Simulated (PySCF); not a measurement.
**Tl(CCH): forces at shaken geometries**

How stiff is Tl(CCH)? Its atoms are displaced at random by several amounts. The structure is generated, not taken from experiment.

The runs use PySCF 2.14.0; r2SCAN, Tl def2-SVP with ECP60, C def2-SVP, H def2-SVP; scalar-relativistic core potentials, no spin–orbit coupling.

5 further runs of the same task are left out: 2 for a known fault of the program, 2 that didn't finish, 1 set aside as unsound or not needed.

## Step 1: Starting geometry

4 atoms, charge 0, spin multiplicity 1.

Bond lengths: Tl1–C2 2.316 Å, C2–C3 1.233 Å, C3–H4 1.077 Å. Angles: Tl1–C2–C3 180.0°, C2–C3–H4 180.0°.

Coordinates:

```
atom   x (Å)   y (Å)    z (Å)
 Tl1  0.0000  0.0000  -0.2086
  C2  0.0000  0.0000   2.1074
  C3  0.0000  0.0000   3.3400
  H4  0.0000  0.0000   4.4173
```

Formal oxidation states: Tl +1. An earlier session relaxed this geometry at r2SCAN, Tl def2-SVP with ECP60, C def2-SVP, H def2-SVP (singlet, point group C∞v).

Its energy there is -249.226795 Eh.

## Step 2: Atoms moved at random, σ = 0.06 Å

The input, run.py (the lines that set the calculation):

```python
mol = gto.M(atom='''
Tl    -0.02347    -0.00078    -0.10975
C     -0.02805     0.00782     2.13650
C      0.01927     0.00407     3.28381
H      0.03225    -0.01112     4.34550''',
    basis={'Tl': 'def2-SVP', 'C': 'def2-SVP', 'H': 'def2-SVP'},
    ecp={'Tl': 'def2-SVP'},
    charge=0, spin=0)
mf = dft.RKS(mol, xc='R2SCAN')
mf.grids.atom_grid = (50, 194)
mf = mf.density_fit()  # fitting sets: Tl def2-universal-JKFIT, C def2-universal-JKFIT, H def2-universal-JKFIT
mf.conv_tol = 1e-08; mf.max_cycle = 55
mf.kernel(dm0)  # dm0: the density of the relaxed state
```

Run with:

```bash
$ OMP_NUM_THREADS=2 python run.py
```

The log of the run:

```text
init E= -249.244490802238
  HOMO = -0.191727515155845  LUMO = -0.052880747131623  gap/eV = 3.77821
cycle= 1 E= -249.207177118788  delta_E= 0.0373  |g|= 0.097  |ddm|= 0.38
  HOMO = -0.23267410987614  LUMO = -0.076105872721089  gap/eV = 4.26044
cycle= 2 E= -249.200781075236  delta_E= 0.0064  |g|= 0.178  |ddm|= 0.426
  HOMO = -0.220043275841567  LUMO = -0.0738296124142253  gap/eV = 3.97868
cycle= 3 E= -249.210772255759  delta_E= -0.00999  |g|= 0.0393  |ddm|= 0.234
  HOMO = -0.22087597325055  LUMO = -0.0743704952789509  gap/eV = 3.98662
cycle= 4 E= -249.211237607864  delta_E= -0.000465  |g|= 0.00943  |ddm|= 0.0428
  HOMO = -0.220435100093804  LUMO = -0.074033269450091  gap/eV = 3.98380
cycle= 5 E= -249.211263685708  delta_E= -2.61e-05  |g|= 0.0013  |ddm|= 0.017
  HOMO = -0.220419922800806  LUMO = -0.0740527845524263  gap/eV = 3.98285
cycle= 6 E= -249.211264141698  delta_E= -4.56e-07  |g|= 0.000166  |ddm|= 0.00322
  HOMO = -0.220366411039462  LUMO = -0.0740076231883806  gap/eV = 3.98263
cycle= 7 E= -249.211264149698  delta_E= -8e-09  |g|= 3.78e-05  |ddm|= 0.000614
  HOMO = -0.220369260096623  LUMO = -0.0740097055113774  gap/eV = 3.98265
Extra cycle  E= -249.211264149751  delta_E= -5.3e-11  |g|= 3.3e-05  |ddm|= 0.000156
converged SCF energy = -249.211264149751
```

Run time: 1.3 s. Hardware: 2 threads of Arm Neoverse V1, shared host.

Read off: E = -249.211264 Eh (+0.423 eV from the relaxed state), HOMO -6.00 eV, LUMO -2.01 eV, Mulliken charge on Tl1 +0.35 e, largest force component 9.645 eV/Å. 

```
atom      Fx      Fy  Fz (eV/Å)
 Tl1  -0.002  -0.001     -0.660
  C2  -0.368   0.052     -9.532
  C3   0.315  -0.065      9.645
  H4   0.055   0.014      0.548
```

## Step 3: Atoms moved at random, σ = 0.03 Å

Changes to run.py (the lines that set the calculation) since step 2:

```diff
@@ -1,6 +1,6 @@
 mol = gto.M(atom='''
-Tl    -0.02347    -0.00078    -0.10975
-C     -0.02805     0.00782     2.13650
-C      0.01927     0.00407     3.28381
-H      0.03225    -0.01112     4.34550''',
+Tl    -0.02286    -0.06664    -0.22009
+C      0.00163     0.03071     2.12318
+C      0.00998     0.03471     3.34502
+H      0.01125     0.00122     4.40796''',
     basis={'Tl': 'def2-SVP', 'C': 'def2-SVP', 'H': 'def2-SVP'},
```

Run with:

```bash
$ OMP_NUM_THREADS=2 python run.py
```

The log of the run:

```text
init E= -249.223738144077
  HOMO = -0.222988676468955  LUMO = -0.075563577707983  gap/eV = 4.01164
cycle= 1 E= -249.226183970406  delta_E= -0.00245  |g|= 0.0162  |ddm|= 0.105
  HOMO = -0.227347176929653  LUMO = -0.0772001747693803  gap/eV = 4.08571
cycle= 2 E= -249.225684158248  delta_E= 0.0005  |g|= 0.0451  |ddm|= 0.0688
  HOMO = -0.227240012915689  LUMO = -0.0778670100525575  gap/eV = 4.06465
cycle= 3 E= -249.226266606487  delta_E= -0.000582  |g|= 0.00499  |ddm|= 0.0419
  HOMO = -0.226612757155786  LUMO = -0.0778380214921583  gap/eV = 4.04837
cycle= 4 E= -249.22627502266  delta_E= -8.42e-06  |g|= 0.00114  |ddm|= 0.00878
  HOMO = -0.226841510896999  LUMO = -0.0778045127446862  gap/eV = 4.05550
cycle= 5 E= -249.22627544987  delta_E= -4.27e-07  |g|= 0.000347  |ddm|= 0.00225
  HOMO = -0.226765752940763  LUMO = -0.0777961100211343  gap/eV = 4.05367
cycle= 6 E= -249.226275499778  delta_E= -4.99e-08  |g|= 5.16e-05  |ddm|= 0.000576
  HOMO = -0.226762426006688  LUMO = -0.0777927740767803  gap/eV = 4.05367
cycle= 7 E= -249.226275500714  delta_E= -9.36e-10  |g|= 5.92e-06  |ddm|= 0.000125
  HOMO = -0.22676416741552  LUMO = -0.0777915447494279  gap/eV = 4.05375
Extra cycle  E= -249.226275500695  delta_E= 1.92e-11  |g|= 9.88e-06  |ddm|= 2.74e-05
converged SCF energy = -249.226275500695
```

It took 1.2 s on 2 threads of Arm Neoverse V1, shared host.

Result: E = -249.226276 Eh (+0.014 eV from the relaxed state), HOMO -6.17 eV, LUMO -2.12 eV, Mulliken charge on Tl1 +0.40 e, largest force component 1.272 eV/Å. 

```
atom      Fx      Fy  Fz (eV/Å)
 Tl1   0.003   0.016      0.237
  C2  -0.004   0.021     -1.272
  C3  -0.009  -0.082      0.484
  H4   0.010   0.044      0.552
```

## Step 4: Atoms moved at random, σ = 0.03 Å

Changes to run.py (the lines that set the calculation) since step 3:

```diff
@@ -1,6 +1,6 @@
 mol = gto.M(atom='''
-Tl    -0.02286    -0.06664    -0.22009
-C      0.00163     0.03071     2.12318
-C      0.00998     0.03471     3.34502
-H      0.01125     0.00122     4.40796''',
+Tl     0.00084    -0.01238    -0.18948
+C     -0.00704     0.02981     2.10948
+C     -0.01569    -0.00595     3.32701
+H      0.02189    -0.01148     4.40905''',
     basis={'Tl': 'def2-SVP', 'C': 'def2-SVP', 'H': 'def2-SVP'},
```

Run with:

```bash
$ OMP_NUM_THREADS=2 python run.py
```

The log of the run:

```text
init E= -249.230094100306
  HOMO = -0.222740070545274  LUMO = -0.0739148225428482  gap/eV = 4.04974
cycle= 1 E= -249.226132357782  delta_E= 0.00396  |g|= 0.0206  |ddm|= 0.0958
  HOMO = -0.230290945959591  LUMO = -0.0773847406626788  gap/eV = 4.16079
cycle= 2 E= -249.225495217617  delta_E= 0.000637  |g|= 0.0521  |ddm|= 0.0865
  HOMO = -0.227113550147164  LUMO = -0.0767116483456692  gap/eV = 4.09264
cycle= 3 E= -249.226256814131  delta_E= -0.000762  |g|= 0.00907  |ddm|= 0.0535
  HOMO = -0.22694581668011  LUMO = -0.0768029221111976  gap/eV = 4.08560
cycle= 4 E= -249.226284473878  delta_E= -2.77e-05  |g|= 0.00172  |ddm|= 0.0114
  HOMO = -0.226965484707827  LUMO = -0.0767470068027268  gap/eV = 4.08765
cycle= 5 E= -249.226285420756  delta_E= -9.47e-07  |g|= 0.000231  |ddm|= 0.00269
  HOMO = -0.22696625379554  LUMO = -0.0767552998953735  gap/eV = 4.08745
cycle= 6 E= -249.226285438125  delta_E= -1.74e-08  |g|= 4.36e-05  |ddm|= 0.000549
  HOMO = -0.226958064836955  LUMO = -0.0767493694237927  gap/eV = 4.08739
cycle= 7 E= -249.226285438748  delta_E= -6.23e-10  |g|= 6.48e-06  |ddm|= 9.58e-05
  HOMO = -0.226956701046129  LUMO = -0.0767485732133021  gap/eV = 4.08737
Extra cycle  E= -249.226285438752  delta_E= -3.87e-12  |g|= 5.44e-06  |ddm|= 2.2e-05
converged SCF energy = -249.226285438752
```

Wall time 1.2 s (2 threads of Arm Neoverse V1, shared host).

It gives: E = -249.226285 Eh (+0.014 eV from the relaxed state), HOMO -6.18 eV, LUMO -2.09 eV, Mulliken charge on Tl1 +0.38 e, largest force component 1.656 eV/Å. 

```
atom      Fx      Fy  Fz (eV/Å)
 Tl1  -0.002  -0.001     -0.142
  C2  -0.038   0.015     -1.295
  C3   0.111   0.014      1.656
  H4  -0.071  -0.028     -0.219
```

## Step 5: The displacements side by side

| σ (Å) | energy rise (eV) | harmonic estimate −½ F·u (eV) | largest force component (eV/Å) |
| --- | --- | --- | --- |
| 0.06 | 0.423 | 0.453 | 9.64 |
| 0.03 | 0.014 | 0.014 | 1.27 |
| 0.03 | 0.014 | 0.014 | 1.66 |

Every displacement raises the energy. For a harmonic well the rise equals −½ F·u; the two differ by at most 7 % here (a move with σ = 0.06 Å), from anharmonicity, the grid and the small forces left at the relaxed point. The bases are small and lack diffuse functions. Spin–orbit coupling is left out.
